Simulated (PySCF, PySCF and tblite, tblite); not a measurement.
# C₃H₄ClN₃: a path driven as a shift of bonds, and NMR exchange, part 2 of 2

PySCF and tblite. Atoms count from 0. Earlier steps stand in the parts before.

### Step 11. Shieldings, end: PBE/pcSseg-1 in dichloromethane

What the job is given:

```
{"job": {"kind": "nmr", "xc": "PBE", "basis": "pcSseg-1", "solvent": "dichloromethane", "pop": false}, "charge": 0, "multiplicity": 1}
C     -1.841705    -0.358005     0.182270
C     -0.399091    -0.052230     0.011239
N      0.591386    -0.772930     0.614404
C      1.675284    -0.175926     0.201699
Cl     3.284012    -0.576817     0.585406
N      1.368062     0.854134    -0.609609
N      0.038114     0.943994    -0.739926
H     -2.126228    -0.295832     1.242905
H     -2.445572     0.351945    -0.395606
H     -2.062243    -1.380807    -0.156867
H      1.992619     1.497649    -1.079415
```

Standard output:

```text
coarse grid: 10552 points
cycle   1  E = -740.5096336315  dE =  1.175e+00  |g| = 5.352e-01  |ddm| = 3.292e+00
cycle   2  E = -740.3059073150  dE =  2.037e-01  |g| = 1.085e+00  |ddm| = 1.318e+00
cycle   3  E = -740.5699714926  dE = -2.641e-01  |g| = 1.877e-01  |ddm| = 9.082e-01
cycle   4  E = -740.5773987105  dE = -7.427e-03  |g| = 5.131e-02  |ddm| = 1.622e-01
cycle   5  E = -740.5778671323  dE = -4.684e-04  |g| = 2.295e-02  |ddm| = 4.932e-02
cycle   6  E = -740.5779678786  dE = -1.007e-04  |g| = 9.745e-03  |ddm| = 2.370e-02
cycle   7  E = -740.5779880521  dE = -2.017e-05  |g| = 2.795e-03  |ddm| = 9.440e-03
cycle   8  E = -740.5779893801  dE = -1.328e-06  |g| = 1.123e-03  |ddm| = 2.575e-03
final grid: 99840 points
cycle   9  E = -740.6264266398  dE = -3.847e-05  |g| = 1.107e-02  |ddm| = 3.320e-02
cycle  10  E = -740.6263851417  dE =  4.150e-05  |g| = 1.711e-02  |ddm| = 2.473e-02
cycle  11  E = -740.6264508584  dE = -6.572e-05  |g| = 4.321e-03  |ddm| = 1.697e-02
cycle  12  E = -740.6264550759  dE = -4.217e-06  |g| = 9.626e-04  |ddm| = 3.931e-03
cycle  13  E = -740.6264552656  dE = -1.897e-07  |g| = 2.478e-04  |ddm| = 9.513e-04
cycle  14  E = -740.6264552775  dE = -1.195e-08  |g| = 8.902e-05  |ddm| = 2.286e-04
cycle  15  E = -740.6264552792  dE = -1.631e-09  |g| = 1.619e-05  |ddm| = 7.445e-05
cycle  16  E = -740.6264552792  dE = -4.366e-11  |g| = 8.587e-06  |ddm| = 1.622e-05
converged SCF energy = -740.6264552792

GIAO shielding tensors (ppm)
atom      isotropic    diamagn.    paramagn.     s11        s22        s33       span
  0 C      163.902     245.480     -81.578    151.898    153.530    186.277     34.379
  1 C       18.069     254.891    -236.822    -46.347      7.107     93.446    139.793
  2 N       -9.919     330.946    -340.865   -153.047    -79.028    202.319    355.366
  3 C       34.732     253.279    -218.547    -28.225     65.646     66.775     95.001
  4 Cl     728.935    1144.934    -415.999    482.129    700.325   1004.351    522.222
  5 N       38.106     327.282    -289.176    -60.514     76.256     98.577    159.091
  6 N      -51.909     328.379    -380.288   -238.105    -61.086    143.464    381.569
  7 H       28.736      27.249       1.487     24.794     27.025     34.390      9.596
  8 H       28.959      27.710       1.249     24.581     27.991     34.305      9.724
  9 H       28.736      27.226       1.510     24.793     27.027     34.389      9.596
 10 H       21.745      31.334      -9.589     16.406     22.973     25.855      9.449
```

It took 8.1 s on 1 thread of AMD EPYC 9R14, shared host.

In short: HOMO -6.37 eV, LUMO -0.99 eV; dipole 2.28 D.

### Step 12. The path in numbers

What the job is given:

```
{"job": {"smiles": "Cc1nc(Cl)n[nH]1", "charge": 0, "mult": 1, "motion": "shift", "what": "1,2-shift in an azole", "atoms": [10, 6, 5], "drives": [{"terms": [["d", [10, 6], 1], ["d", [10, 5], -1]], "neg": true, "n": 14}], "study": "path", "level": {"kind": "nmr", "xc": "PBE", "basis": "pcSseg-1", "solvent": "dichloromethane"}, "fields": [80, 360, 900], "first": 0, "seed": 304, "refine": {"xc": "PBE0", "basis": "def2-SVP"}, "kind": "path"}, "charge": 0, "multiplicity": 1}
C     -1.690669    -0.220347     0.101704
C     -0.219493    -0.092651     0.040940
N      0.659791    -0.978283     0.452108
C      1.849586    -0.400698     0.182587
Cl     3.316074    -1.143998     0.527008
N      1.760668     0.788481    -0.370334
N      0.433104     0.979719    -0.458253
H     -2.116572     0.580064     0.704776
H     -2.118220    -0.165004    -0.898240
H     -1.941503    -1.177733     0.546963
H      0.072658     1.833121    -0.855221
```

Standard output:

```text
stationary points (kcal/mol above the start)
  n  kind          group   xTB      DFT    lowest mode
  0  minimum      Cs       0.00     0.00      47.2
  1  saddle       C1      45.57    51.64   -1672.1
  2  minimum      Cs       0.93     2.06      65.2

GFN2-xTB energies: T/K, barrier G, reaction G (kcal/mol), k forward, k back (1/s)
 150.00    40.97     0.85   1.28e-47   2.24e-46
 200.00    40.93     0.86   1.58e-32   1.36e-31
 250.00    40.87     0.86   1.93e-23   1.09e-22
 298.15    40.82     0.86    1.5e-17   6.38e-17
 350.00    40.75     0.86   5.24e-13    1.8e-12
 400.00    40.68     0.85   9.87e-10   2.89e-09
 500.00    40.55     0.84   3.95e-05   9.23e-05

PBE0-D3(BJ)/def2-SVP energies: T/K, barrier G, reaction G (kcal/mol), k forward, k back (1/s)
 150.00    49.37     0.36   7.25e-60   2.44e-59
 200.00    49.33     0.37   1.03e-41   2.59e-41
 250.00    49.28     0.37   8.67e-31   1.82e-30
 298.15    49.22     0.37   1.03e-23   1.92e-23
 350.00    49.16     0.37   2.95e-18      5e-18
 400.00    49.09     0.36   2.52e-14   3.98e-14
 500.00    48.95     0.35   8.37e-09   1.19e-08

PBE/pcSseg-1 + D3(BJ), IEF-PCM dichloromethane energies: T/K, barrier G, reaction G (kcal/mol), k forward, k back (1/s)
 150.00    47.04     1.98   1.81e-56   1.41e-53
 200.00    47.00     1.99   3.65e-39   5.43e-37
 250.00    46.95     1.99   9.47e-29   5.21e-27
 298.15    46.89     1.99   5.29e-22   1.52e-20
 350.00    46.82     1.99   8.45e-17   1.47e-15
 400.00    46.76     1.99   4.74e-13   5.77e-12
 500.00    46.62     1.98   8.75e-08   6.39e-07
```

Barriers by level (kcal/mol; entropies in cal/(mol K)). Zero-point and thermal terms come from xTB in every row. ΔG‡ leaves symmetry out; the rate counts equivalent paths (a factor of 2); effective ΔG‡, where given, is the barrier that would give that rate by Eyring's equation alone:

| level | ΔE‡ | with zero-point | ΔH‡ | ΔS‡ | ΔG‡ (298 K) | ΔE of reaction | k at 298 K (1/s) | effective ΔG‡ |
| --- | --- | --- | --- | --- | --- | --- | --- | --- |
| GFN2-xTB | 45.57 | 41.00 | 41.20 | 1.3 | 40.82 | 0.93 | 1.5e-17 | 40.41 |
| PBE0-D3(BJ)/def2-SVP | 53.98 | 49.41 | 49.60 | 1.3 | 49.22 | 0.44 | 1e-23 | 48.81 |
| PBE/pcSseg-1 + D3(BJ), IEF-PCM dichloromethane | 51.64 | 47.07 | 47.27 | 1.3 | 46.89 | 2.06 | 5.3e-22 | 46.48 |

Sites that the driver pairs across this motion, and where their lines would merge (no couplings; faster rotations or exchange between molecules can average them sooner):

| nucleus | sites: shielding (ppm) | proton frequency (MHz) | spread (Hz) | coalescence (K) | lines at 298 K |
| --- | --- | --- | --- | --- | --- |
| ¹⁵N | N6: 34.6; N6 (end): -51.9 | 900 | 7894 | not given | – |
| ¹⁵N | N5: -46.0; N5 (end): 38.1 | 900 | 7676 | not given | – |
| ¹³C | C3: 23.8; C3 (end): 34.7 | 900 | 2465 | not given | – |
| ¹³C | C1: 25.9; C1 (end): 18.1 | 900 | 1781 | not given | – |
| ¹³C | C0: 167.2; C0 (end): 163.9 | 900 | 745 | not given | – |
| ¹⁵N | N2: -15.6; N2 (end): -9.9 | 900 | 519 | not given | – |
| ¹H | H10: 21.55; H10 (end): 21.75 | 900 | 178 | not given | – |
| ¹H | H7, H8, H9: 28.69; H7, H8, H9 (end): 28.81 | 900 | 108 | not given | – |

A dash: the driver gave no coalescence for this row (it judged the minor form too scarce).

Rows that set an atom against itself at the end compare its shielding in the two forms.

### Step 13. What came out

The summary covers parts 1 to 2.

```
                                                quantity                               value
barrier (PBE/pcSseg-1 + D3(BJ), IEF-PCM dichloromethane)  ΔE‡ 51.6, ΔG‡(298 K) 46.9 kcal/mol
                                      barrier (GFN2-xTB)                   ΔE‡ 45.6 kcal/mol
                                           rate at 298 K                         5.3e-22 s⁻¹
                                         end of the path         2.1 kcal/mol from the start
```

**Reading.** The barrier is 51.6 kcal/mol at the DFT level (xTB: 45.6); with thermal terms and the count of paths the DFT value gives a rate of 5.3e-22 s⁻¹ at 298 K. An error of 1.4 kcal/mol changes that rate tenfold. The moving atom is hydrogen and the barrier is narrow, so tunnelling, which is left out, should speed the exchange.
